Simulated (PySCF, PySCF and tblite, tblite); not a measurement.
# 3-ethoxypropionic acid (C₅H₁₀O₃): a path driven as rotation about a bond, and NMR exchange, part 2 of 2

PySCF and tblite. Atoms count from 0. Earlier steps stand in the parts before.

### Step 9. Barriers, rates and exchange

The job: settings as JSON, then the geometry in Å.

```
{"job": {"smiles": "CCOCCC(=O)O", "charge": 0, "mult": 1, "motion": "rotation", "what": "ester", "atoms": [5, 7], "drives": [{"terms": [["t", [4, 5, 7, 17], 0.5], ["t", [6, 5, 7, 17], 0.5]], "by": 180, "n": 12}], "study": "path", "level": {"kind": "nmr", "xc": "PBE0", "basis": "pcSseg-1"}, "fields": [300, 360, 500], "first": 0, "seed": 794, "kind": "path"}, "charge": 0, "multiplicity": 1}
C     -2.740273     0.529916    -0.392719
C     -2.023495    -0.803544    -0.190147
O     -0.672098    -0.798862    -0.592404
C      0.184951    -0.040282     0.230449
C      1.621969    -0.355997    -0.169610
C      2.615989     0.409788     0.659933
O      2.355435     1.155364     1.564616
O      3.874036     0.163759     0.271266
H     -2.608511     0.868854    -1.417244
H     -2.352262     1.289144     0.281766
H     -3.801369     0.403344    -0.196538
H     -2.097936    -1.108046     0.865430
H     -2.490672    -1.572805    -0.810758
H      0.002095     1.036317     0.112447
H      0.026515    -0.296502     1.288547
H      1.778387    -0.114126    -1.222089
H      1.817217    -1.423783    -0.053726
H      4.501262     0.663779     0.817636
```

What it wrote:

```text
stationary points (kcal/mol above the start)
  n  kind          group   xTB      DFT    lowest mode
  0  minimum      C1       0.00     0.00      24.9
  1  saddle       C1      13.14    13.37    -593.5
  2  minimum      C1       5.83     5.50      35.1

GFN2-xTB energies: T/K, barrier G, reaction G (kcal/mol), k forward, k back (1/s)
 150.00    12.07     5.77   8.11e-06   2.06e+03
 200.00    12.09     5.78      0.259   5.43e+05
 250.00    12.10     5.80        137   1.59e+07
 298.15    12.13     5.80   8.02e+03   1.44e+08
 350.00    12.16     5.81   1.87e+05   7.93e+08
 400.00    12.19     5.81   1.82e+06   2.72e+09
 500.00    12.27     5.80    4.5e+07   1.55e+10

PBE0/pcSseg-1 + D3(BJ) energies: T/K, barrier G, reaction G (kcal/mol), k forward, k back (1/s)
 150.00    12.30     5.43   3.71e-06        307
 200.00    12.32     5.45      0.144    1.3e+05
 250.00    12.34     5.46       85.4   5.09e+06
 298.15    12.36     5.47   5.41e+03   5.53e+07
 350.00    12.39     5.47   1.34e+05   3.51e+08
 400.00    12.42     5.48   1.36e+06   1.33e+09
 500.00    12.51     5.47   3.56e+07   8.76e+09
```

Barriers by level (kcal/mol; entropies in cal/(mol K)). Zero-point and thermal terms come from xTB in every row. ΔG‡ leaves symmetry out; the rate counts one path; effective ΔG‡, where given, is the barrier that would give that rate by Eyring's equation alone:

| level | ΔE‡ | with zero-point | ΔH‡ | ΔS‡ | ΔG‡ (298 K) | ΔE of reaction | k at 298 K (1/s) | effective ΔG‡ |
| --- | --- | --- | --- | --- | --- | --- | --- | --- |
| GFN2-xTB | 13.14 | 12.03 | 11.93 | -0.6 | 12.13 | 5.83 | 8e+03 | 12.13 |
| PBE0/pcSseg-1 + D3(BJ) | 13.37 | 12.27 | 12.17 | -0.6 | 12.36 | 5.50 | 5.4e+03 | 12.36 |

Sites that the driver pairs across this motion, and where their lines would merge (no couplings; faster rotations, inversion at nitrogen or exchange between molecules can average them sooner):

| nucleus | sites: shielding (ppm) | proton frequency (MHz) | spread (Hz) | coalescence (K) | lines at 298 K |
| --- | --- | --- | --- | --- | --- |
| 17O | O6: -100.7; O6 (end): -113.8 | 500 | 889 | not given | – |
| 13C | C5: 10.3; C5 (end): 14.8 | 500 | 569 | not given | – |
| 17O | O7: 124.7; O7 (end): 116.4 | 500 | 566 | not given | – |
| 13C | C4: 150.7; C4 (end): 148.3 | 500 | 304 | not given | – |
| 1H | H16: 28.96; H16 (end): 29.25 | 500 | 141 | not given | – |
| 1H | H15: 28.98; H15 (end): 29.26 | 500 | 140 | not given | – |
| 17O | O2: 288.1; O2 (end): 288.7 | 500 | 38 | not given | – |
| 1H | H13: 27.59; H13 (end): 27.53 | 500 | 32 | not given | – |

A dash: the driver gave no coalescence for this row (it judged the minor form too scarce).

Rows that set an atom against itself at the end compare its shielding in the two forms.

Lines of quadrupolar nuclei are broad, so their coalescence could hardly be seen.

### Step 10. Shieldings, start: PBE0/6-31++G**

The job: settings as JSON, then the geometry in Å.

```
{"job": {"kind": "nmr", "xc": "PBE0", "basis": "6-31++G**", "pop": false}, "charge": 0, "multiplicity": 1}
C     -2.740273     0.529916    -0.392719
C     -2.023495    -0.803544    -0.190147
O     -0.672098    -0.798862    -0.592404
C      0.184951    -0.040282     0.230449
C      1.621969    -0.355997    -0.169610
C      2.615989     0.409788     0.659933
O      2.355435     1.155364     1.564616
O      3.874036     0.163759     0.271266
H     -2.608511     0.868854    -1.417244
H     -2.352262     1.289144     0.281766
H     -3.801369     0.403344    -0.196538
H     -2.097936    -1.108046     0.865430
H     -2.490672    -1.572805    -0.810758
H      0.002095     1.036317     0.112447
H      0.026515    -0.296502     1.288547
H      1.778387    -0.114126    -1.222089
H      1.817217    -1.423783    -0.053726
H      4.501262     0.663779     0.817636
```

What it wrote:

```text
coarse grid: 14888 points
cycle   1  E = -421.6598738500  dE =  1.151e+00  |g| = 9.840e-01  |ddm| = 4.186e+00
cycle   2  E = -421.3176650280  dE =  3.422e-01  |g| = 1.671e+00  |ddm| = 3.419e+00
cycle   3  E = -421.8375855182  dE = -5.199e-01  |g| = 2.715e-01  |ddm| = 2.646e+00
cycle   4  E = -421.8511294025  dE = -1.354e-02  |g| = 8.379e-02  |ddm| = 3.828e-01
cycle   5  E = -421.8522976772  dE = -1.168e-03  |g| = 2.503e-02  |ddm| = 1.103e-01
cycle   6  E = -421.8524350754  dE = -1.374e-04  |g| = 5.028e-03  |ddm| = 3.457e-02
cycle   7  E = -421.8524395968  dE = -4.521e-06  |g| = 1.768e-03  |ddm| = 7.775e-03
final grid: 143384 points
cycle   8  E = -421.7810420642  dE = -2.856e-05  |g| = 1.344e-02  |ddm| = 8.061e-02
cycle   9  E = -421.7809931708  dE =  4.889e-05  |g| = 2.106e-02  |ddm| = 3.529e-02
cycle  10  E = -421.7810776571  dE = -8.449e-05  |g| = 2.601e-03  |ddm| = 2.323e-02
cycle  11  E = -421.7810790339  dE = -1.377e-06  |g| = 4.806e-04  |ddm| = 3.324e-03
cycle  12  E = -421.7810790744  dE = -4.047e-08  |g| = 1.573e-04  |ddm| = 7.705e-04
cycle  13  E = -421.7810790796  dE = -5.217e-09  |g| = 2.647e-05  |ddm| = 2.287e-04
cycle  14  E = -421.7810790797  dE = -1.280e-10  |g| = 1.198e-05  |ddm| = 5.730e-05
converged SCF energy = -421.7810790797

GIAO shielding tensors (ppm)
atom      isotropic    diamagn.    paramagn.     s11        s22        s33       span
  0 C      182.654     247.018     -64.365    164.749    185.728    197.485     32.736
  1 C      130.265     238.848    -108.582     99.017    112.936    178.843     79.826
  2 O      293.764     386.290     -92.525    264.276    294.111    322.906     58.630
  3 C      132.360     254.357    -121.998     99.011    117.536    180.532     81.520
  4 C      163.037     247.375     -84.338    141.565    155.863    191.683     50.117
  5 C       33.063     255.148    -222.086    -58.660     64.811     93.037    151.697
  6 O      -48.549     398.848    -447.397   -287.362   -149.087    290.801    578.164
  7 O      150.845     385.253    -234.408      8.346    166.350    277.839    269.492
  8 H       30.783      28.925       1.858     27.210     28.706     36.434      9.224
  9 H       30.172      29.263       0.910     25.591     30.239     34.687      9.096
 10 H       30.967      28.573       2.394     27.149     28.049     37.703     10.554
 11 H       28.176      28.531      -0.355     23.207     28.762     32.560      9.352
 12 H       27.599      28.945      -1.346     22.227     27.567     33.004     10.778
 13 H       27.566      33.575      -6.009     22.303     29.076     31.319      9.016
 14 H       28.415      33.692      -5.277     24.602     28.614     32.029      7.427
 15 H       29.024      29.849      -0.826     24.713     29.567     32.791      8.078
 16 H       29.016      29.717      -0.701     24.921     29.344     32.782      7.861
 17 H       25.655      26.888      -1.234     20.028     22.752     34.185     14.157
```

It took 37 s on 1 thread of Intel Xeon Platinum 8488C, shared host; peak memory 0.87 GiB.

In short: HOMO -7.45 eV, LUMO -0.08 eV; dipole 0.39 D.

### Step 11. Single-point energy, saddle of leg 1: PBE0/6-31++G**

The job: settings as JSON, then the geometry in Å.

```
{"job": {"kind": "sp", "xc": "PBE0", "basis": "6-31++G**", "pop": false}, "charge": 0, "multiplicity": 1}
C     -2.750488     0.463656    -0.476335
C     -1.980686    -0.830979    -0.224187
O     -0.625636    -0.782308    -0.612710
C      0.190828     0.034007     0.196287
C      1.640467    -0.200904    -0.213762
C      2.607209     0.594539     0.623540
O      2.305099     1.342826     1.502075
O      3.915492     0.432876     0.235074
H     -2.615637     0.779495    -1.507782
H     -2.408788     1.258073     0.182389
H     -3.808297     0.295802    -0.294202
H     -2.054448    -1.105969     0.839467
H     -2.407423    -1.638093    -0.825417
H     -0.055706     1.096514     0.071680
H      0.055397    -0.223243     1.258071
H      1.781981     0.079499    -1.260023
H      1.878434    -1.264639    -0.135758
H      4.332200    -0.331154     0.641593
```

What it wrote:

```text
coarse grid: 14888 points
cycle   1  E = -421.6241764442  dE =  1.148e+00  |g| = 1.014e+00  |ddm| = 4.136e+00
cycle   2  E = -421.2286503991  dE =  3.955e-01  |g| = 1.770e+00  |ddm| = 3.608e+00
cycle   3  E = -421.8166657443  dE = -5.880e-01  |g| = 2.613e-01  |ddm| = 2.535e+00
cycle   4  E = -421.8292223707  dE = -1.256e-02  |g| = 8.775e-02  |ddm| = 3.897e-01
cycle   5  E = -421.8305106664  dE = -1.288e-03  |g| = 2.531e-02  |ddm| = 1.064e-01
cycle   6  E = -421.8306503534  dE = -1.397e-04  |g| = 5.269e-03  |ddm| = 3.565e-02
cycle   7  E = -421.8306552818  dE = -4.928e-06  |g| = 1.846e-03  |ddm| = 6.991e-03
final grid: 143384 points
cycle   8  E = -421.7600440634  dE = -2.365e-05  |g| = 1.414e-02  |ddm| = 7.537e-02
cycle   9  E = -421.7599808632  dE =  6.320e-05  |g| = 2.319e-02  |ddm| = 3.601e-02
cycle  10  E = -421.7600829436  dE = -1.021e-04  |g| = 2.870e-03  |ddm| = 2.391e-02
cycle  11  E = -421.7600846246  dE = -1.681e-06  |g| = 4.497e-04  |ddm| = 3.169e-03
cycle  12  E = -421.7600846604  dE = -3.579e-08  |g| = 1.505e-04  |ddm| = 7.258e-04
cycle  13  E = -421.7600846652  dE = -4.792e-09  |g| = 2.596e-05  |ddm| = 2.240e-04
cycle  14  E = -421.7600846654  dE = -1.221e-10  |g| = 1.218e-05  |ddm| = 6.332e-05
converged SCF energy = -421.7600846654
```

Wall time 16 s (1 thread of Intel Xeon Platinum 8488C, shared host); peak memory 0.69 GiB.

This run: HOMO -7.51 eV, LUMO -0.58 eV; dipole 2.51 D.

### Step 12. Shieldings, end: PBE0/6-31++G**

The job: settings as JSON, then the geometry in Å.

```
{"job": {"kind": "nmr", "xc": "PBE0", "basis": "6-31++G**", "pop": false}, "charge": 0, "multiplicity": 1}
C     -2.711938     0.471579    -0.452205
C     -1.960013    -0.831907    -0.193154
O     -0.591879    -0.787430    -0.534041
C      0.194917     0.039191     0.294492
C      1.661002    -0.247760    -0.015250
C      2.588635     0.627120     0.803090
O      2.229148     1.445162     1.596346
O      3.898668     0.417927     0.572266
H     -2.542591     0.801223    -1.474292
H     -2.384946     1.253534     0.228548
H     -3.776154     0.309181    -0.305892
H     -2.071580    -1.120471     0.863479
H     -2.370298    -1.628194    -0.819651
H     -0.011903     1.101859     0.112087
H     -0.010393    -0.169789     1.354377
H      1.838843    -0.071813    -1.079611
H      1.875877    -1.299858     0.191209
H      4.057280    -0.266742    -0.090805
```

What it wrote:

```text
coarse grid: 14888 points
cycle   1  E = -421.6395327537  dE =  1.162e+00  |g| = 1.005e+00  |ddm| = 4.165e+00
cycle   2  E = -421.2231354983  dE =  4.164e-01  |g| = 1.789e+00  |ddm| = 3.655e+00
cycle   3  E = -421.8276362514  dE = -6.045e-01  |g| = 2.775e-01  |ddm| = 2.709e+00
cycle   4  E = -421.8416967432  dE = -1.406e-02  |g| = 9.109e-02  |ddm| = 3.383e-01
cycle   5  E = -421.8430763135  dE = -1.380e-03  |g| = 2.695e-02  |ddm| = 1.026e-01
cycle   6  E = -421.8432405562  dE = -1.642e-04  |g| = 4.600e-03  |ddm| = 3.698e-02
cycle   7  E = -421.8432445921  dE = -4.036e-06  |g| = 1.457e-03  |ddm| = 6.173e-03
final grid: 143384 points
cycle   8  E = -421.7724136162  dE = -2.633e-05  |g| = 1.374e-02  |ddm| = 8.673e-02
cycle   9  E = -421.7723597463  dE =  5.387e-05  |g| = 2.183e-02  |ddm| = 3.507e-02
cycle  10  E = -421.7724507994  dE = -9.105e-05  |g| = 2.658e-03  |ddm| = 2.343e-02
cycle  11  E = -421.7724522568  dE = -1.457e-06  |g| = 4.722e-04  |ddm| = 3.038e-03
cycle  12  E = -421.7724522953  dE = -3.854e-08  |g| = 1.527e-04  |ddm| = 6.559e-04
cycle  13  E = -421.7724523002  dE = -4.903e-09  |g| = 2.357e-05  |ddm| = 2.068e-04
cycle  14  E = -421.7724523003  dE = -1.082e-10  |g| = 9.491e-06  |ddm| = 5.558e-05
converged SCF energy = -421.7724523003

GIAO shielding tensors (ppm)
atom      isotropic    diamagn.    paramagn.     s11        s22        s33       span
  0 C      182.659     247.331     -64.672    164.998    185.517    197.462     32.464
  1 C      130.357     238.992    -108.635     99.109    113.058    178.903     79.794
  2 O      293.897     387.957     -94.060    264.064    294.124    323.504     59.440
  3 C      132.164     252.176    -120.012     99.536    116.710    180.248     80.712
  4 C      160.746     251.691     -90.944    133.527    155.503    193.208     59.681
  5 C       37.548     252.834    -215.286    -52.193     72.433     92.403    144.596
  6 O      -61.886     390.647    -452.533   -361.873   -140.090    316.306    678.179
  7 O      144.735     381.203    -236.468    -16.271    189.870    260.605    276.876
  8 H       30.792      29.152       1.641     27.220     28.741     36.416      9.196
  9 H       30.172      29.435       0.737     25.613     30.180     34.723      9.110
 10 H       30.951      28.688       2.264     27.130     28.018     37.706     10.576
 11 H       28.173      28.736      -0.563     23.141     28.774     32.604      9.462
 12 H       27.636      29.206      -1.571     22.260     27.622     33.024     10.764
 13 H       27.551      33.575      -6.024     22.359     28.968     31.326      8.967
 14 H       28.452      33.843      -5.390     24.786     28.626     31.944      7.159
 15 H       29.303      32.494      -3.191     25.280     29.969     32.659      7.378
 16 H       29.284      32.279      -2.995     25.431     29.770     32.651      7.220
 17 H       25.713      29.219      -3.506     21.453     25.010     30.676      9.223
```

It took 39 s on 1 thread of Intel Xeon Platinum 8488C, shared host; peak memory 0.87 GiB.

This run: HOMO -7.56 eV, LUMO -0.38 eV; dipole 3.35 D.

### Step 13. Second level: PBE0/6-31++G** + D3(BJ)

The job, as its differences from that of step 9:

```diff
@@ -1,2 +1,2 @@
-{"job": {"smiles": "CCOCCC(=O)O", "charge": 0, "mult": 1, "motion": "rotation", "what": "ester", "atoms": [5, 7], "drives": [{"terms": [["t", [4, 5, 7, 17], 0.5], ["t", [6, 5, 7, 17], 0.5]], "by": 180, "n": 12}], "study": "path", "level": {"kind": "nmr", "xc": "PBE0", "basis": "pcSseg-1"}, "fields": [300, 360, 500], "first": 0, "seed": 794, "kind": "path"}, "charge": 0, "multiplicity": 1}
+{"job": {"smiles": "CCOCCC(=O)O", "charge": 0, "mult": 1, "motion": "rotation", "what": "ester", "atoms": [5, 7], "drives": [{"terms": [["t", [4, 5, 7, 17], 0.5], ["t", [6, 5, 7, 17], 0.5]], "by": 180, "n": 12}], "study": "path", "level": {"kind": "nmr", "xc": "PBE0", "basis": "6-31++G**", "wide": true}, "fields": [300, 360, 500], "first": 0, "seed": 794, "kind": "pathvar"}, "charge": 0, "multiplicity": 1}
 C     -2.740273     0.529916    -0.392719
```

What it wrote:

```text
stationary points (kcal/mol above the start)
  n  kind          group   xTB      DFT    lowest mode
  0  minimum      C1       0.00     0.00      24.9
  1  saddle       C1      13.14    13.15    -593.5
  2  minimum      C1       5.83     5.34      35.1

GFN2-xTB energies: T/K, barrier G, reaction G (kcal/mol), k forward, k back (1/s)
 150.00    12.07     5.77   8.11e-06   2.06e+03
 200.00    12.09     5.78      0.259   5.43e+05
 250.00    12.10     5.80        137   1.59e+07
 298.15    12.13     5.80   8.02e+03   1.44e+08
 350.00    12.16     5.81   1.87e+05   7.93e+08
 400.00    12.19     5.81   1.82e+06   2.72e+09
 500.00    12.27     5.80    4.5e+07   1.55e+10

PBE0/pcSseg-1 + D3(BJ) energies: T/K, barrier G, reaction G (kcal/mol), k forward, k back (1/s)
 150.00    12.30     5.43   3.71e-06        307
 200.00    12.32     5.45      0.144    1.3e+05
 250.00    12.34     5.46       85.4   5.09e+06
 298.15    12.36     5.47   5.41e+03   5.53e+07
 350.00    12.39     5.47   1.34e+05   3.51e+08
 400.00    12.42     5.48   1.36e+06   1.33e+09
 500.00    12.51     5.47   3.56e+07   8.76e+09

PBE0/6-31++G** + D3(BJ) energies: T/K, barrier G, reaction G (kcal/mol), k forward, k back (1/s)
 150.00    12.08     5.28   7.85e-06        383
 200.00    12.10     5.29      0.253   1.54e+05
 250.00    12.11     5.30        134   5.81e+06
 298.15    12.14     5.31   7.89e+03   6.18e+07
 350.00    12.17     5.32   1.85e+05   3.86e+08
 400.00    12.20     5.32    1.8e+06   1.45e+09
 500.00    12.28     5.31   4.46e+07   9.36e+09
```

Barriers by level (kcal/mol; entropies in cal/(mol K)). Zero-point and thermal terms come from xTB in every row. ΔG‡ leaves symmetry out; the rate counts one path; effective ΔG‡, where given, is the barrier that would give that rate by Eyring's equation alone:

| level | ΔE‡ | with zero-point | ΔH‡ | ΔS‡ | ΔG‡ (298 K) | ΔE of reaction | k at 298 K (1/s) | effective ΔG‡ |
| --- | --- | --- | --- | --- | --- | --- | --- | --- |
| GFN2-xTB | 13.14 | 12.03 | 11.93 | -0.6 | 12.13 | 5.83 | 8e+03 | 12.13 |
| PBE0/pcSseg-1 + D3(BJ) | 13.37 | 12.27 | 12.17 | -0.6 | 12.36 | 5.50 | 5.4e+03 | 12.36 |
| PBE0/6-31++G** + D3(BJ) | 13.15 | 12.04 | 11.94 | -0.6 | 12.14 | 5.34 | 7.9e+03 | 12.14 |

### Step 14. Summary of results

What follows sums up all 2 parts.

| quantity | value |
| --- | --- |
| barrier (PBE0/pcSseg-1 + D3(BJ)) | ΔE‡ 13.4, ΔG‡(298 K) 12.4 kcal/mol |
| barrier (GFN2-xTB) | ΔE‡ 13.1 kcal/mol |
| rate at 298 K | 5.4e+03 s⁻¹ |
| end of the path | 5.5 kcal/mol from the start |

In words: The barrier is 13.4 kcal/mol at the DFT level (xTB: 13.1); with thermal terms and the count of paths the DFT value gives a rate of 5.4e+03 s⁻¹ at 298 K. An error of 1.4 kcal/mol changes that rate tenfold. PBE0/6-31++G** + D3(BJ) moves the barrier from 13.4 to 13.2 kcal/mol.
